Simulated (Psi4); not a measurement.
**DSD-PBEP86/def2-SVP (density fitting for correlation) run of CH5FOSi (SMILES CO[SiH2]F)**

Aim: the vertical ionisation energy of CH5FOSi at DSD-PBEP86/def2-SVP (density fitting for correlation), from 2 runs. 

The calculation is run with Psi4 1.11.

7 further runs of the same task are left out: 7 that didn't finish. Runs told in other sessions of the task aren't counted.

## 1. The molecule

CH5FOSi has 9 atoms, charge 0, and is taken as a singlet. As SMILES, `CO[SiH2]F`. The coordinates come from a PBE0-D4/def2-TZVP relaxation. This is one conformer, not always the lowest.

Bond lengths: C1–O2 1.412 Å, O2–Si3 1.623 Å, Si3–F4 1.598 Å, C1–H5 1.094 Å, C1–H6 1.091 Å, C1–H7 1.096 Å, Si3–H8 1.474 Å, Si3–H9 1.483 Å. Some angles: C1–O2–Si3 125.2°, O2–Si3–F4 111.1°, O2–C1–H5 110.6°, O2–C1–H6 108.3°, O2–C1–H7 111.7°, O2–Si3–H8 106.8°, O2–Si3–H9 110.6°, F4–Si3–H8 108.2°, F4–Si3–H9 105.9°, H5–C1–H6 108.8°.

## 2. A single-point energy at DSD-PBEP86/def2-SVP (density fitting for correlation)

File ch5fosi.in:

```
memory 2200 MB

molecule m {
  C     -0.52950126     2.17450785    -1.30088746
  O     -1.40520035    -0.12132042    -0.26078221
  Si     0.31917474    -2.13104415     1.28482479
  F      2.27145080    -3.52471717    -0.54820955
  H      0.35829207     1.85004188    -3.13845715
  H     -2.14653990     3.42720730    -1.55524460
  H      0.83790456     3.10576489    -0.05480206
  H     -1.41389309    -4.04722644     2.32795361
  H      1.87536421    -0.82051908     3.21310133
  units au
  symmetry c1
}

set {
  basis                def2-SVP
  puream               true
  e_convergence        1e-09
  d_convergence        1e-08
  scf_type             pk
  dft_radial_points    99
  dft_spherical_points 590
  num_frozen_docc      8
}

energy('dsd-pbep86')
print_variables()
```

Launch:

```sh
$ psi4 -i ch5fosi.in -o ch5fosi.out -n 1
```

ch5fosi.out:

```text
[...]
  Running in c1 symmetry.
[...]
  Nuclear repulsion =  182.271974624346029
[...]
  Multiplicity = 1
[...]
  Nalpha       = 21
  Nbeta        = 21
[...]
    Number of basis functions: 85
[...]
   @RKS iter   1:  -504.39936585733273   -6.78717e-01   5.53389e-03 ADIIS/DIIS
[...]
   @RKS iter  11:  -504.49266227650065   -2.04636e-12   2.26529e-09 DIIS
[...]
    Orbital Energies [Eh]
    ---------------------
    Doubly Occupied:
       1A    -67.888171     2A    -25.713113     3A    -20.065660
       4A    -10.927334     5A     -5.888926     6A     -4.085042
       7A     -4.083401     8A     -4.081955     9A     -1.423790
      10A     -1.241828    11A     -0.859579    12A     -0.698278
      13A     -0.623626    14A     -0.604675    15A     -0.600889
      16A     -0.573548    17A     -0.568231    18A     -0.519685
      19A     -0.454410    20A     -0.427353    21A     -0.415103
[...]
  @RKS Final Energy:  -504.49266227650065
   => Energetics <=
    Nuclear Repulsion Energy =            182.2719746243460293
    One-Electron Energy =               -1060.4537138312552997
    Two-Electron Energy =                 387.1487682391815497
    DFT Exchange-Correlation Energy =     -13.4596913087729391
    Empirical Dispersion Energy =           0.0000000000000000
    VV10 Nonlocal Energy =                  0.0000000000000000
    Total Energy =                       -504.4926622765006528
[...]
 Multipole Moments:
 ------------------------------------------------------------------------------------
     Multipole            Electronic (a.u.)      Nuclear  (a.u.)        Total (a.u.)
 ------------------------------------------------------------------------------------
 L = 1.  Multiply by 2.5417464519 to convert [e a0] to [Debye]
 Dipole X            :          1.9289181           -1.9439440           -0.0150259
 Dipole Y            :         -5.2559111            5.9446443            0.6887332
 Dipole Z            :         -0.3441084            0.5177225            0.1736140
 Magnitude           :                                                    0.7104372
[...]
```

Run time: 16 s. Hardware: 1 thread of Intel Xeon Platinum 8259CL at 2.50GHz (Skylake/Cascade Lake), shared host; peak memory 1.3 GiB.

## 3. The doublet cation, same level

File input.json:

```json
{
 "schema_name": "qcschema_input",
 "schema_version": 1,
 "molecule": {
  "schema_name": "qcschema_molecule",
  "schema_version": 2,
  "symbols": ["C", "O", "Si", "F", "H", "H", "H", "H", "H"],
  "geometry": [-0.52950126, 2.17450785, -1.30088746, -1.40520035, -0.12132042, -0.26078221, 0.31917474, -2.13104415, 1.28482479, 2.2714508, -3.52471717, -0.54820955, 0.35829207, 1.85004188, -3.13845715, -2.1465399, 3.4272073, -1.5552446, 0.83790456, 3.10576489, -0.05480206, -1.41389309, -4.04722644, 2.32795361, 1.87536421, -0.82051908, 3.21310133],
  "molecular_charge": 1,
  "molecular_multiplicity": 2,
  "fix_symmetry": "c1"
 },
 "driver": "energy",
 "model": {
  "method": "dsd-pbep86",
  "basis": "def2-SVP"
 },
 "keywords": {
  "reference": "uks",
  "puream": true,
  "e_convergence": 1e-09,
  "d_convergence": 1e-08,
  "scf_type": "pk",
  "dft_radial_points": 99,
  "dft_spherical_points": 590,
  "num_frozen_docc": 8,
  "maxiter": 100
 }
}
```

Launch:

```sh
$ psi4 --qcschema input.json -n 1 --memory 2200MB
```

stdout:

```text
[...]
  Running in c1 symmetry.
[...]
  Nuclear repulsion =  182.271974624346029
[...]
  Multiplicity = 2
[...]
  Nalpha       = 21
  Nbeta        = 20
[...]
    Number of basis functions: 85
[...]
   @UKS iter   1:  -503.94542403958911   -2.24775e-01   5.35286e-03 ADIIS/DIIS
[...]
   @UKS iter  30:  -504.09107626924634   -5.22959e-12   5.67666e-09 DIIS
[...]
   @S^2 Observed:                7.592004387E-01
[...]
    Orbital Energies [Eh]
    ---------------------
    Alpha Occupied:
       1A    -68.124748     2A    -25.922741     3A    -20.499503
       4A    -11.193669     5A     -6.129889     6A     -4.326854
       7A     -4.323450     8A     -4.320743     9A     -1.660779
      10A     -1.626931    11A     -1.169433    12A     -0.997855
      13A     -0.982153    14A     -0.919451    15A     -0.869281
      16A     -0.794001    17A     -0.788945    18A     -0.773545
      19A     -0.753208    20A     -0.736472    21A     -0.648952
    Alpha Virtual:
      22A     -0.101229    23A     -0.087922    24A     -0.048609
      25A     -0.020037    26A     -0.013251    27A      0.010853
[...]
  @UKS Final Energy:  -504.09107626924634
   => Energetics <=
    Nuclear Repulsion Energy =            182.2719746243460293
    One-Electron Energy =               -1049.2752902454185460
    Two-Electron Energy =                 376.2635007097163111
    DFT Exchange-Correlation Energy =     -13.3512613578901647
    Empirical Dispersion Energy =           0.0000000000000000
    VV10 Nonlocal Energy =                  0.0000000000000000
    Total Energy =                       -504.0910762692463436
  UHF NO Occupations:
  HONO-2 :   19  A 1.9988523
  HONO-1 :   20  A 1.9976316
[...]
 Multipole Moments:
 ------------------------------------------------------------------------------------
     Multipole            Electronic (a.u.)      Nuclear  (a.u.)        Total (a.u.)
 ------------------------------------------------------------------------------------
 L = 1.  Multiply by 2.5417464519 to convert [e a0] to [Debye]
 Dipole X            :          1.1796798           -1.9439440           -0.7642642
 Dipole Y            :         -3.9429642            5.9446443            2.0016802
 Dipole Z            :         -0.5509419            0.5177225           -0.0332194
 Magnitude           :                                                    2.1428781
[...]
```

The result, in JSON:

```text
{
 "driver": "energy",
 "model": {
  "method": "dsd-pbep86",
  "basis": "def2-SVP"
 },
 "success": true,
 "return_result": -504.39257774269737,
 "properties": {
  "calcinfo_nbasis": 85,
  "calcinfo_nmo": 85,
  "calcinfo_nalpha": 21,
  "calcinfo_nbeta": 20,
  "calcinfo_natom": 9,
  "nuclear_repulsion_energy": 182.27197462434603,
  "return_energy": -504.39257774269737,
  "scf_one_electron_energy": -1049.2752902454185,
  "scf_two_electron_energy": 376.2635007097163,
  "scf_xc_energy": -13.351261357890165,
  "scf_dipole_moment": [-0.7642641851694914, 2.001680166055751, -0.03321944933363552],
  "scf_total_energy": -504.09107626924634,
  "scf_iterations": 30
 }
}
```

Wall time 50 s (1 thread of Intel Xeon Platinum 8259CL at 2.50GHz (Skylake/Cascade Lake), shared host); peak memory 1.3 GiB.

## 4. What came out

Level: DSD-PBEP86/def2-SVP (density fitting for correlation), 8 core orbitals frozen.

| quantity | value |
| --- | --- |
| singlet CH5FOSi: total energy | -504.81347 Eh |
| singlet CH5FOSi: HOMO energy (SCF part's orbitals) | -11.30 eV |
| singlet CH5FOSi: LUMO energy (SCF part's orbitals) | 3.43 eV |
| singlet CH5FOSi: HOMO–LUMO gap (SCF part's orbitals) | 14.72 eV |
| doublet cation: total energy | -504.39258 Eh |
| doublet cation: HOMO energy (SCF part's orbitals) (highest over α and β) | -17.51 eV |
| doublet cation: LUMO energy (SCF part's orbitals) (lowest over α and β) | -10.45 eV |
| doublet cation: ⟨S²⟩ | 0.759 |
| vertical ionisation energy (to the doublet cation) | 11.453 eV |

**Reading.** The vertical ionisation energy comes to 11.45 eV (264 kcal/mol). −ε(HOMO) before ionisation, 11.30 eV, is 0.16 eV below this ionisation energy.
